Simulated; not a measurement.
# Ti2Ga3: from a guess to a relaxed structure, part 3 of 3

Where does this trial cell of Ti2Ga3 go when cell and atoms are let free?

DFT PBE, scalar-relativistic, plane waves, PAW.

**5. Final relaxation**

The end of the coarse run is made exact in the group found at a tolerance of 0.06 Å and reduced to its primitive cell.

input.yaml

```yaml
crystal:
  lattice:
    - [4.4322593913, 0.0, 0.0]
    - [0.0, 4.9666009616, 0.0]
    - [0.0, 0.0, 7.2476052344]
  atoms:
    - { symbol: Ti, position: [0.5, 0.5, 0.0] }
    - { symbol: Ti, position: [0.0, 0.5, 0.0] }
    - { symbol: Ga, position: [0.0, 0.0, 0.3278416717] }
    - { symbol: Ga, position: [0.0, 0.0, 0.6721583283] }
    - { symbol: Ga, position: [0.0, 0.0, 0.0] }
basis:
  ecutwfc: 420
kpoints:
  mp_grid: { grid: [8, 8, 6] }
hamiltonian:
  xc: pbe
scf:
  occupations: { method: gaussian, width: 0.1 }
output:
  forces: true
  stress: true
  eigenvalues: true
  write_density: true
  write_potential: true
  elf: true
  volumetric_format: npy
relax:
  adjacent_minimum: "off"
  f_tol: 0.01
  max_steps: 80
  cell: { stress_tol: 0.05 }
```

The run is started by

```sh
$ dft run input.yaml --threads 1 --pin off --max-ram 2560MiB --backend cpu --events-out ev --progress --plain --runs-dir out
```

Log:

```text
Warning: RAYON_NUM_THREADS=1 ignored (pool sized by the plan → 1); use --threads N
Engine: dft, x86_64-unknown-linux-gnu
Pseudopotentials: kind: paw
Pseudopotential: Ti, paw, valence charge 12, recommended cutoff 420 eV (normal), Ti.paw
Pseudopotential: Ga, paw, valence charge 13, recommended cutoff 420 eV (normal), Ga.paw
Functional definition: PBE
  parameter kappa = 0.804
  parameter beta = 0.06672455060314922
  exchange = pbe_x(kappa = kappa, mu = beta*pi^2/3)
  correlation = pbe_c(beta = beta)
Crystal: 5 atoms, lattice volume = 159.543 Å³
Basis set: ecut = 420 eV, 3119 PW (Γ), exchange–correlation on 60×72×100 points (8 copies of the dense FFT grid, shifted against one another)
Bands: 38, of which v1, the nominal top of the filled ones, is band 32 counted from 1 (31 counted from 0)
Symmetry: 8 space group operations
Space group: Pmmm (ITA 47), of the structure as read, at distance tolerance 5.4e-5 Å
k-points: 100 of 384
Non-local potential: Ti, projectors of the file, l = 0: 3, l = 1: 2, l = 2: 3, l = 3: 1
Non-local potential: Ga, projectors of the file, l = 0: 2, l = 1: 2, l = 2: 3, l = 3: 1
PAW form: soft (Blöchl's): semilocal exchange-correlation on the pseudo side does not see the compensation charge
PAW one-centre angular grid: Ti, 590 points (default); XC on 64 Gauss nodes
PAW one-centre angular grid: Ga, 590 points (default); XC on 64 Gauss nodes
Initial density: superposition of atomic densities (neutral atoms: chi_scale 0, normalization atom), corrected by the library's trained network
Initial wavefunctions: pseudopotential atomic-orbital guess
Functional: x = pbe(κ = 0.804, μ = 0.2195149727645171), c = pbe(β = 0.06672455060314922)
SCF iter   1: F=—  HF=-16343.063134 eV  |F-HF|=—  |Δ(HF+E_count)|=         —  Δρ=1.61e-2  dr2=1.14e0  ethr=1.77e-3  ⟨swp⟩=6.2  Hψ=15084  notcnv=0
preconditioner: auto → LDOS  [metal: Δε(μ)=0.010 eV  Ē_g=11.861 eV  σ=0.100 eV  W_gap=0.06  n_scr=36 (ndim 8)  ℏωp=20.2 eV  f_vac=0.175  D(μ)=4.92/eV (n_scr^D=36)  β→1.0]
SCF iter   2: F=—  HF=-16342.959751 eV  |F-HF|=—  |Δ(HF+E_count)|=   1.03e-1  Δρ=7.88e-3  dr2=1.46e-1  ethr=1.77e-3  ⟨swp⟩=2.4  Hψ=5388  notcnv=0  defer=114
SCF iter   3: F=—  HF=-16342.943265 eV  |F-HF|=—  |Δ(HF+E_count)|=   1.65e-2  Δρ=2.03e-3  dr2=1.40e-2  ethr=2.32e-4  ⟨swp⟩=2.0  Hψ=5100  notcnv=0  defer=114
SCF iter   4: F=—  HF=-16342.942479 eV  |F-HF|=—  |Δ(HF+E_count)|=   7.86e-4  Δρ=6.91e-4  dr2=1.04e-3  ethr=2.23e-5  ⟨swp⟩=2.0  Hψ=4449  notcnv=0  defer=113
SCF iter   5: F=—  HF=-16342.942432 eV  |F-HF|=—  |Δ(HF+E_count)|=   4.69e-5  Δρ=1.77e-4  dr2=5.75e-5  ethr=1.66e-6  ⟨swp⟩=2.0  Hψ=6026  notcnv=0  defer=113
SCF iter   6: F=—  HF=-16342.942485 eV  |F-HF|=—  |Δ(HF+E_count)|=   5.26e-5  Δρ=1.10e-4  dr2=2.12e-5  ethr=9.13e-8  ⟨swp⟩=2.0  Hψ=6127  notcnv=0  defer=111
SCF iter   7: F=—  HF=-16342.942477 eV  |F-HF|=—  |Δ(HF+E_count)|=   7.73e-6  Δρ=3.32e-5  dr2=2.68e-6  ethr=3.36e-8  ⟨swp⟩=2.0  Hψ=6030  notcnv=0  defer=111
SCF iter   8: F=—  HF=-16342.942478 eV  |F-HF|=—  |Δ(HF+E_count)|=   1.22e-6  Δρ=1.00e-5  dr2=2.21e-7  ethr=4.25e-9  ⟨swp⟩=2.0  Hψ=4393  notcnv=0  defer=111
SCF iter   9: F=-16342.942478 eV  HF=-16342.942478 eV  |F-HF|=6.69e-10  |Δ(HF+E_count)|=   9.41e-8  Δρ=2.41e-6  dr2=1.29e-8  ethr=1.59e-10  ⟨swp⟩=13.1  Hψ=24827  notcnv=0
the search or the solves at the SCF's close seem to have found levels that the self-consistency loop had missed (the run counts 1). By its estimate they hold under 1e-12 electrons; where the run keeps them, the occupations were computed again with them
SCF 1 converged in 9 iterations: F = -16342.942478 eV  dr2 = 1.29e-8
relax step   1: F+E_penalty+E_count = -16342.94247813 eV  Δ(F+E_penalty+E_count) = +0.000e0 eV  max|allowed force component| = 6.555e-2 eV/Å  Δτ_max = 0.0000 Å  P = +0.087 GPa  Ω = 159.543 Å³  (9 SCF iters, dr2 threshold 1.00e-7 eV, accepted)
Crystal: 5 atoms, lattice volume = 159.567 Å³
Initial density: handed on by an earlier stage of this run
Initial wavefunctions: those handed on with the density
iter 1 solved again at ethr=1.08e-6 eV; its pass at ethr=3.10e-3 eV (dr2=6.83e-4 eV) is discarded
SCF iter   1: F=—  HF=-16342.951648 eV  |F-HF|=—  |Δ(HF+E_count)|=         —  Δρ=6.55e-4  dr2=9.71e-4  ethr=1.08e-6  ⟨swp⟩=2.8  Hψ=20103  notcnv=0
preconditioner: auto → LDOS  [metal: Δε(μ)=0.003 eV  Ē_g=11.678 eV  σ=0.100 eV  W_gap=0.02  n_scr=36 (ndim 8)  ℏωp=20.2 eV  f_vac=0.172  D(μ)=5.25/eV (n_scr^D=36)  β→1.0]
SCF iter   2: F=—  HF=-16342.951586 eV  |F-HF|=—  |Δ(HF+E_count)|=   6.22e-5  Δρ=3.29e-4  dr2=1.32e-4  ethr=1.08e-6  ⟨swp⟩=2.0  Hψ=6355  notcnv=0
SCF iter   3: F=—  HF=-16342.951574 eV  |F-HF|=—  |Δ(HF+E_count)|=   1.16e-5  Δρ=1.42e-4  dr2=2.81e-5  ethr=2.10e-7  ⟨swp⟩=2.0  Hψ=6821  notcnv=0
SCF iter   4: F=—  HF=-16342.951556 eV  |F-HF|=—  |Δ(HF+E_count)|=   1.80e-5  Δρ=4.34e-5  dr2=5.38e-6  ethr=4.47e-8  ⟨swp⟩=2.0  Hψ=5966  notcnv=0
SCF iter   5: F=-16342.951556 eV  HF=-16342.951556 eV  |F-HF|=1.83e-7  |Δ(HF+E_count)|=   1.00e-8  Δρ=1.24e-5  dr2=4.85e-7  ethr=7.94e-10  ⟨swp⟩=8.1  Hψ=27157  notcnv=0
SCF 2 converged in 5 iterations: F = -16342.951556 eV  dr2 = 4.85e-7
relax step   2: F+E_penalty+E_count = -16342.95155571 eV  Δ(F+E_penalty+E_count) = -9.078e-3 eV  max|allowed force component| = 3.088e-2 eV/Å  Δτ_max = 0.0003 Å  P = +0.165 GPa  Ω = 159.567 Å³  energy of the carried Pulay correction = -3.289e-6 eV  (5 SCF iters, dr2 threshold 5.00e-7 eV, accepted)
Crystal: 5 atoms, lattice volume = 161.303 Å³
Basis set: ecut = 420 eV, 3143 PW (Γ), exchange–correlation on 60×72×100 points (8 copies of the dense FFT grid, shifted against one another)
iter 1 solved again at ethr=1.10e-5 eV; its pass at ethr=3.10e-3 eV (dr2=6.94e-3 eV) is discarded
SCF iter   1: F=—  HF=-16342.960162 eV  |F-HF|=—  |Δ(HF+E_count)|=         —  Δρ=1.52e-3  dr2=7.00e-3  ethr=1.10e-5  ⟨swp⟩=2.0  Hψ=21362  notcnv=0
preconditioner: auto → LDOS  [metal: Δε(μ)=0.010 eV  Ē_g=11.676 eV  σ=0.100 eV  W_gap=0.05  n_scr=36 (ndim 8)  ℏωp=20.0 eV  f_vac=0.175  D(μ)=4.87/eV (n_scr^D=36)  β→1.0]
SCF iter   2: F=—  HF=-16342.959587 eV  |F-HF|=—  |Δ(HF+E_count)|=   5.75e-4  Δρ=8.43e-4  dr2=1.31e-3  ethr=1.10e-5  ⟨swp⟩=2.0  Hψ=6158  notcnv=0
SCF iter   3: F=—  HF=-16342.959227 eV  |F-HF|=—  |Δ(HF+E_count)|=   3.60e-4  Δρ=3.51e-4  dr2=2.08e-4  ethr=2.08e-6  ⟨swp⟩=2.0  Hψ=6153  notcnv=0
SCF iter   4: F=—  HF=-16342.959172 eV  |F-HF|=—  |Δ(HF+E_count)|=   5.49e-5  Δρ=9.31e-5  dr2=3.07e-5  ethr=3.30e-7  ⟨swp⟩=2.0  Hψ=6029  notcnv=0
SCF iter   5: F=—  HF=-16342.959174 eV  |F-HF|=—  |Δ(HF+E_count)|=   1.83e-6  Δρ=2.86e-5  dr2=2.52e-6  ethr=4.88e-8  ⟨swp⟩=2.0  Hψ=4550  notcnv=0
SCF iter   6: F=—  HF=-16342.959175 eV  |F-HF|=—  |Δ(HF+E_count)|=   1.29e-6  Δρ=1.81e-5  dr2=8.56e-7  ethr=7.94e-10  ⟨swp⟩=11.5  Hψ=29617  notcnv=0
SCF iter   7: F=-16342.959175 eV  HF=-16342.959175 eV  |F-HF|=5.66e-9  |Δ(HF+E_count)|=   4.00e-8  Δρ=4.67e-6  dr2=4.20e-8  ethr=7.94e-10  ⟨swp⟩=10.0  Hψ=26300  notcnv=0
SCF 3 converged in 7 iterations: F = -16342.959175 eV  dr2 = 4.20e-8
relax step   3: F+E_penalty+E_count = -16342.95917504 eV  Δ(F+E_penalty+E_count) = -7.619e-3 eV  max|allowed force component| = 4.725e-2 eV/Å  Δτ_max = 0.0063 Å  P = +0.025 GPa  Ω = 161.303 Å³  energy of the carried Pulay correction = -2.450e-4 eV  (7 SCF iters, dr2 threshold 5.00e-7 eV, accepted)
Crystal: 5 atoms, lattice volume = 161.324 Å³
iter 1 solved again at ethr=6.51e-7 eV; its pass at ethr=3.10e-3 eV (dr2=4.10e-4 eV) is discarded
SCF iter   1: F=—  HF=-16342.958752 eV  |F-HF|=—  |Δ(HF+E_count)|=         —  Δρ=5.34e-4  dr2=4.44e-4  ethr=6.51e-7  ⟨swp⟩=2.5  Hψ=18123  notcnv=0
preconditioner: auto → LDOS  [metal: Δε(μ)=0.010 eV  Ē_g=11.657 eV  σ=0.100 eV  W_gap=0.06  n_scr=36 (ndim 8)  ℏωp=20.0 eV  f_vac=0.172  D(μ)=4.93/eV (n_scr^D=36)  β→1.0]
SCF iter   2: F=—  HF=-16342.958743 eV  |F-HF|=—  |Δ(HF+E_count)|=   9.00e-6  Δρ=2.15e-4  dr2=1.13e-4  ethr=6.51e-7  ⟨swp⟩=3.0  Hψ=7101  notcnv=0
SCF iter   3: F=—  HF=-16342.958783 eV  |F-HF|=—  |Δ(HF+E_count)|=   4.05e-5  Δρ=1.03e-4  dr2=2.41e-5  ethr=1.79e-7  ⟨swp⟩=2.0  Hψ=6244  notcnv=0
SCF iter   4: F=—  HF=-16342.958780 eV  |F-HF|=—  |Δ(HF+E_count)|=   2.81e-6  Δρ=3.03e-5  dr2=2.18e-6  ethr=3.82e-8  ⟨swp⟩=2.0  Hψ=5967  notcnv=0
SCF iter   5: F=-16342.958780 eV  HF=-16342.958780 eV  |F-HF|=5.99e-8  |Δ(HF+E_count)|=   3.38e-7  Δρ=7.46e-6  dr2=8.08e-8  ethr=2.22e-10  ⟨swp⟩=7.7  Hψ=27663  notcnv=0
SCF 4 converged in 5 iterations: F = -16342.958780 eV  dr2 = 8.08e-8
relax step   4: F+E_penalty+E_count = -16342.95877998 eV  Δ(F+E_penalty+E_count) = +3.951e-4 eV  max|allowed force component| = 1.029e-1 eV/Å  Δτ_max = 0.0114 Å  P = -0.040 GPa  Ω = 161.324 Å³  energy of the carried Pulay correction = -2.479e-4 eV  (5 SCF iters, dr2 threshold 1.40e-7 eV, rejected (line search))
Crystal: 5 atoms, lattice volume = 161.259 Å³
iter 1 solved again at ethr=1.69e-7 eV; its pass at ethr=3.10e-3 eV (dr2=1.06e-4 eV) is discarded
SCF iter   1: F=—  HF=-16342.959504 eV  |F-HF|=—  |Δ(HF+E_count)|=         —  Δρ=3.04e-4  dr2=1.11e-4  ethr=1.69e-7  ⟨swp⟩=2.6  Hψ=17346  notcnv=0
preconditioner: auto → LDOS  [metal: Δε(μ)=0.004 eV  Ē_g=11.663 eV  σ=0.100 eV  W_gap=0.02  n_scr=36 (ndim 8)  ℏωp=20.0 eV  f_vac=0.173  D(μ)=4.89/eV (n_scr^D=36)  β→1.0]
SCF iter   2: F=—  HF=-16342.959510 eV  |F-HF|=—  |Δ(HF+E_count)|=   5.51e-6  Δρ=8.66e-5  dr2=1.79e-5  ethr=1.69e-7  ⟨swp⟩=2.0  Hψ=4622  notcnv=0
SCF iter   3: F=—  HF=-16342.959561 eV  |F-HF|=—  |Δ(HF+E_count)|=   5.17e-5  Δρ=6.16e-5  dr2=8.30e-6  ethr=2.84e-8  ⟨swp⟩=2.5  Hψ=6968  notcnv=0
SCF iter   4: F=—  HF=-16342.959560 eV  |F-HF|=—  |Δ(HF+E_count)|=   1.40e-6  Δρ=1.51e-5  dr2=6.06e-7  ethr=1.32e-8  ⟨swp⟩=2.0  Hψ=4960  notcnv=0
SCF iter   5: F=—  HF=-16342.959565 eV  |F-HF|=—  |Δ(HF+E_count)|=   5.43e-6  Δρ=4.87e-6  dr2=3.86e-8  ethr=9.62e-10  ⟨swp⟩=2.0  Hψ=6101  notcnv=0
SCF iter   6: F=—  HF=-16342.959565 eV  |F-HF|=—  |Δ(HF+E_count)|=   8.47e-9  Δρ=1.69e-6  dr2=8.15e-9  ethr=6.13e-11  ⟨swp⟩=2.0  Hψ=6025  notcnv=0
SCF iter   7: F=—  HF=-16342.959565 eV  |F-HF|=—  |Δ(HF+E_count)|=  5.66e-10  Δρ=4.56e-7  dr2=4.04e-10  ethr=1.29e-11  ⟨swp⟩=2.0  Hψ=4431  notcnv=0
SCF iter   8: F=-16342.959565 eV  HF=-16342.959565 eV  |F-HF|=7.28e-12  |Δ(HF+E_count)|=  2.95e-10  Δρ=1.28e-7  dr2=3.41e-11  ethr=1.00e-12  ⟨swp⟩=4.9  Hψ=19714  notcnv=0
SCF 5 converged in 8 iterations: F = -16342.959565 eV  dr2 = 3.41e-11
relax step   5: F+E_penalty+E_count = -16342.95956533 eV  Δ(F+E_penalty+E_count) = -3.903e-4 eV  max|allowed force component| = 3.175e-3 eV/Å  Δτ_max = 0.0038 Å  P = -0.000 GPa  Ω = 161.259 Å³  energy of the carried Pulay correction = -2.389e-4 eV  (8 SCF iters, accepted)
Initial wavefunctions: pseudopotential atomic-orbital guess (no wavefunctions were taken with the density)
iter 1 solved again at ethr=2.00e-7 eV; its pass at ethr=3.10e-3 eV (dr2=1.26e-4 eV) is discarded
SCF iter   1: F=—  HF=-16342.953604 eV  |F-HF|=—  |Δ(HF+E_count)|=         —  Δρ=2.96e-4  dr2=3.01e-5  ethr=2.00e-7  ⟨swp⟩=3.3  Hψ=24585  notcnv=0
preconditioner: auto → LDOS  [metal: Δε(μ)=0.003 eV  Ē_g=11.663 eV  σ=0.100 eV  W_gap=0.02  n_scr=36 (ndim 8)  ℏωp=20.0 eV  f_vac=0.173  D(μ)=4.89/eV (n_scr^D=36)  β→1.0]
SCF iter   2: F=—  HF=-16342.959733 eV  |F-HF|=—  |Δ(HF+E_count)|=   6.13e-3  Δρ=5.32e-5  dr2=2.66e-5  ethr=4.79e-8  ⟨swp⟩=2.9  Hψ=4951  notcnv=0
SCF iter   3: F=—  HF=-16342.959689 eV  |F-HF|=—  |Δ(HF+E_count)|=   4.44e-5  Δρ=3.06e-5  dr2=4.26e-6  ethr=4.23e-8  ⟨swp⟩=2.0  Hψ=4048  notcnv=0
SCF iter   4: F=—  HF=-16342.959733 eV  |F-HF|=—  |Δ(HF+E_count)|=   4.44e-5  Δρ=1.25e-5  dr2=7.30e-7  ethr=6.77e-9  ⟨swp⟩=2.0  Hψ=4464  notcnv=0
SCF iter   5: F=—  HF=-16342.959735 eV  |F-HF|=—  |Δ(HF+E_count)|=   1.97e-6  Δρ=6.97e-6  dr2=6.70e-8  ethr=1.16e-9  ⟨swp⟩=2.0  Hψ=6164  notcnv=0
SCF iter   6: F=—  HF=-16342.959735 eV  |F-HF|=—  |Δ(HF+E_count)|=   7.26e-9  Δρ=1.40e-6  dr2=4.71e-9  ethr=1.06e-10  ⟨swp⟩=2.0  Hψ=6138  notcnv=0
SCF iter   7: F=—  HF=-16342.959735 eV  |F-HF|=—  |Δ(HF+E_count)|=   6.57e-9  Δρ=6.69e-7  dr2=2.09e-9  ethr=7.47e-12  ⟨swp⟩=2.0  Hψ=6178  notcnv=0
SCF iter   8: F=—  HF=-16342.959735 eV  |F-HF|=—  |Δ(HF+E_count)|=   1.09e-9  Δρ=2.24e-7  dr2=2.37e-10  ethr=3.33e-12  ⟨swp⟩=2.0  Hψ=4357  notcnv=0
SCF iter   9: F=-16342.959735 eV  HF=-16342.959735 eV  |F-HF|=7.28e-12  |Δ(HF+E_count)|=  2.13e-10  Δρ=7.90e-8  dr2=4.76e-11  ethr=1.00e-12  ⟨swp⟩=6.2  Hψ=17105  notcnv=0
SCF 6 converged in 9 iterations: F = -16342.959735 eV  dr2 = 4.76e-11
relax step   6: F+E_penalty+E_count = -16342.95973512 eV  Δ(F+E_penalty+E_count) = -1.698e-4 eV  max|allowed force component| = 3.066e-3 eV/Å  Δτ_max = 0.0000 Å  P = -0.001 GPa  Ω = 161.259 Å³  stress off target by 2.06e-2 GPa  SCF on the basis re-selected at this cell (its energy is not comparable with the rows above)  (9 SCF iters)
basis re-selected at this cell: Δ(F+E_penalty+E_count) = -1.698e-4 eV, ΔP = -0.001 GPa vs the last step (what re-selecting the basis moved, of the pressure what is left beyond the Pulay correction that the steps carried, after the strain that the cell walked since its last selection, with what the two solves' SCF thresholds leave and, on support functions, any second-order correction that the steps lacked; it is no measure of the basis error at this ecutwfc). This SCF's stress stands 2.06e-2 GPa from its target on what of the cell is left free (relax.cell.stress_tol is 5.00e-2 GPa) and its largest allowed force component is 3.07e-3 eV/Å (relax.f_tol is 1.00e-2 eV/Å): within both
SCF converged after 9 iterations
Free energy (F): -16342.959735 eV
Harris-Foulkes:  -16342.959735 eV  (|F-HF|=7.28e-12)
Internal energy: -16342.935299 eV  (E = F + TS)
E sigma→0 (E₀):  -16342.947517 eV
Entropy (-TS):   -0.024436 eV (-4.887 meV/atom)
Fermi energy:    4.562971 eV
--- Per-component energies (eV) ---
  E_band       = -823.816490
  E_kinetic    = 892.590884
  E_local      = -11053.605105  (includes V_loc(G=0)·N_el)
  E_nonlocal   = 1288.445503
  E_hartree    = 5011.684815
  E_xc         = -399.045086
  E_vxc        = -412.649647  (∫ρ·V_xc dr)
  E_paw        = -8054.086938  (= ΣΔE_a)
  E_vpaw       = -1561.967182  (= ΣTr[D̂ρ^β])
  E_aug_tail   = -0.000091  (compensation charges beyond the density's cutoff)
  E_ewald      = -4028.919280
  E_smearing   = -0.024436  (= −TS)
  E_closure    = 0.000000  (closes the sum)
  Σ components = -16342.959735   (vs F -16342.959735, Δ=0.00e0)
--- Forces (eV/Å), atoms counted from 1 ---
  atom   1  Ti     0.00000000    -0.00000000     0.00000000
  atom   2  Ti     0.00000000     0.00000000     0.00000000
  atom   3  Ga     0.00000000     0.00000000     0.00306581
  atom   4  Ga     0.00000000    -0.00000000    -0.00306581
  atom   5  Ga     0.00000000     0.00000000     0.00000000
  max |Σ_I F_I| component: 4.34e-19 eV/Å
--- Stress (GPa, compression-positive) ---
       -0.006546       0.000000       0.000000
        0.000000       0.020640       0.000000
        0.000000       0.000000      -0.017908
  P = ⅓ Tr σ = -0.0013 GPa (-0.013 kbar)
--- Band table (eV; the first three rows and the last of 100) ---
  k-point 0: bands = ["-52.4400", "-51.4763", "-29.8745", "-28.8024", "-28.7418", "-27.9384", "-27.9038", "-26.5759", "-10.7220", "-10.4521", "-10.3973", "-10.3936", "-10.3890", "-10.3827", "-10.3692", "-10.3582", "-10.3135", "-10.2394", "-9.9344", "-9.8750", "-9.8717", "-9.8667", "-9.8527", "-3.5292", "-0.6705", "-0.6669", "2.6128", "2.9498", "3.0381", "3.9338", "4.3222", "4.3421", "5.2187", "5.7237", "6.5339", "6.7486", "7.2075", "7.6782"]
  k-point 1: bands = ["-52.4400", "-51.4763", "-29.8745", "-28.8024", "-28.7418", "-27.9384", "-27.9038", "-26.5759", "-10.6992", "-10.4626", "-10.4107", "-10.3943", "-10.3887", "-10.3846", "-10.3695", "-10.3448", "-10.2965", "-10.2827", "-9.9310", "-9.8750", "-9.8696", "-9.8564", "-9.8521", "-3.4742", "-1.4649", "0.2982", "2.6133", "2.9499", "3.0347", "3.9635", "4.2834", "4.3049", "5.2900", "5.6375", "6.1555", "6.4700", "7.1571", "7.2928"]
  k-point 2: bands = ["-52.4400", "-51.4763", "-29.8745", "-28.8024", "-28.7418", "-27.9384", "-27.9038", "-26.5759", "-10.6365", "-10.4787", "-10.4296", "-10.4175", "-10.3886", "-10.3882", "-10.3700", "-10.3556", "-10.3229", "-10.2700", "-9.9282", "-9.8757", "-9.8750", "-9.8641", "-9.8180", "-3.3307", "-2.0558", "1.4121", "2.6143", "2.9499", "3.0280", "3.8044", "4.0398", "4.2539", "5.0646", "5.4709", "5.8542", "6.3411", "6.9812", "7.0959"]
  k-point 99: bands = ["-52.2957", "-51.6452", "-28.7385", "-28.6693", "-28.5209", "-28.1028", "-28.0205", "-27.9862", "-10.5735", "-10.4886", "-10.4772", "-10.4359", "-10.3908", "-10.3823", "-10.3724", "-10.3640", "-10.3149", "-10.2595", "-9.8810", "-9.8769", "-9.8692", "-9.8619", "-9.7933", "-2.2792", "-1.7910", "2.3849", "2.4658", "2.9002", "3.5833", "3.7877", "3.8918", "4.8848", "4.9853", "5.2091", "5.5557", "5.8201", "5.8280", "5.8756"]
--- Relaxed structure (5 steps of the walk, 4 accepted, 1 SCFs on fresh bases) ---
  F+E_penalty+E_count = -16342.95973512 eV   max|allowed force component| = 3.066e-3 eV/Å   (the final SCF, on the basis selected at the relaxed cell)
  cell:  # Å, volume = 161.2591 Å³
    - [4.390060299222421, -3.77732112239292e-33, 1.4951896109471978e-33]
    - [-4.232705052320089e-33, 4.955181085279861, 5.657864394503512e-18]
    - [2.4449255095476277e-33, 8.256344312372312e-18, 7.413002978929702]
  atoms:
    - { symbol: Ti, position: [0.5, 0.49999999999999994, -1.1967563214833559e-20] }
    - { symbol: Ti, position: [1.716036444638162e-35, 0.49999999999999994, -1.1967563214833559e-20] }
    - { symbol: Ga, position: [6.424528133487056e-36, -2.407410851765248e-20, 0.32754448134003583] }
    - { symbol: Ga, position: [-4.4386105862796586e-36, 2.4074108517652575e-20, 0.672455518659964] }
    - { symbol: Ga, position: [6.254791590990708e-36, 8.724965843592326e-36, -1.1967563214833527e-20] }
```

It took 2 min on 1 thread of Intel Xeon 6975P-C (Granite Rapids), shared host; peak memory 0.78 GiB.

Relaxation path:

| step | E - E(step 1) (eV/cell) | largest force component (eV/Å) | pressure (GPa) | volume (Å³) |
| --- | --- | --- | --- | --- |
| 1 | 0.0000 | 0.0656 | 0.09 | 159.54 |
| 2 | -0.0091 | 0.0309 | 0.16 | 159.57 |
| 3 | -0.0167 | 0.0473 | 0.02 | 161.30 |
| 4 | -0.0163 | 0.1029 | -0.04 | 161.32 |
| 5 | -0.0171 | 0.0032 | 0.00 | 161.26 |
| 6 | -0.0173 | 0.0031 | 0.00 | 161.26 |

Step 1 is the start. Step 6 repeats the geometry before it on a plane-wave basis chosen anew for that cell, so its energy need not be comparable with the rows above. Step 4 was tried and not accepted.

|  | before | after | change |
| --- | --- | --- | --- |
| a (Å) | 4.432 | 4.390 | -1.0 % |
| b (Å) | 4.967 | 4.955 | -0.2 % |
| c (Å) | 7.248 | 7.413 | +2.3 % |
| volume (Å³/atom) | 31.91 | 32.25 | +1.1 % |
| shortest distance (Å) | 2.216 | 2.195 | -1.0 % |
| space group (0.01 Å) | Pmmm | Pmmm | same |

Forces and stress were held to the start's 8 operations: a distortion of lower symmetry was not tested.

Density in a lattice plane of the grid's cell (edges 4.96 and 7.41 Å, at 0.000 of the third edge), which holds Ti and Ga.

Ten even steps from ' ' (0.01 e/Å³) to '@' (52.03 e/Å³):
```
::..          ......          ..
                                
                                
                                
                                
**::                          ::
##::                          ::
                                
                                
                                
                                
                                
##::                          ::
**::                          ::
                                
                                
                                
                                
::..          ......          ..
@@--          ......          --
```
Columns run along the first of these edges and rows up along the second, over one cell in 16 and 20 even steps from the bottom left corner. Atoms in the plane (fractional): Ti at (0.50, 1.00), Ga at (1.00, 0.33), Ga at (0.00, 0.67), Ga at (0.00, 1.00).

ELF in the same plane.

Values, 12 rows by 8 columns:
```
0.17 0.33 0.38 0.26 0.63 0.26 0.38 0.33
0.42 0.49 0.46 0.09 0.04 0.09 0.46 0.49
0.17 0.30 0.47 0.30 0.13 0.30 0.47 0.30
0.38 0.19 0.40 0.27 0.11 0.27 0.40 0.19
0.23 0.34 0.43 0.15 0.04 0.15 0.43 0.34
0.65 0.60 0.36 0.08 0.02 0.08 0.36 0.60
0.23 0.34 0.43 0.15 0.04 0.15 0.43 0.34
0.38 0.19 0.40 0.27 0.11 0.27 0.40 0.19
0.17 0.30 0.47 0.30 0.13 0.30 0.47 0.30
0.42 0.49 0.46 0.09 0.04 0.09 0.46 0.49
0.17 0.33 0.38 0.26 0.63 0.26 0.38 0.33
0.52 0.20 0.35 0.59 0.00 0.59 0.35 0.20
```
Columns run along the first of these edges and rows up along the second, over one cell in 8 and 12 even steps from the bottom left corner. Atoms in the plane (fractional): Ti at (0.50, 1.00), Ga at (1.00, 0.33), Ga at (0.00, 0.67), Ga at (0.00, 1.00).

Both are smooth fields of the valence electrons: close to the nuclei they are not physical.

Outside the cores ELF peaks at 0.65 on the Ga–Ga line, 1.3 Å from Ga; 0.60 beside Ga, off the lines to its neighbours, 1.4 Å from Ga.

**6. What came out**

What follows sums up all 3 parts. Changes of volume or cell count from the first structure of part 1.

| quantity | value |
| --- | --- |
| symmetry at the end (tolerance 0.05 Å) | space group Pmmm (No. 47) |
| conventional cell | a = 4.390 Å, b = 4.955 Å, c = 7.413 Å, α = 90.00°, β = 90.00°, γ = 90.00° |
| volume | 32.25 Å³/atom |
| energy over the elements | +1.09 eV/atom |
| gap on the mesh | none (metal) |

In words: The space group Pmmm (No. 47) is kept, and the volume per atom grows by 66.5 % from the first guess. With a positive formation energy it can't be a ground state. No finished test with a distortion of lower symmetry is shown, so the end may be a saddle point. Other magnetic orders were not searched.
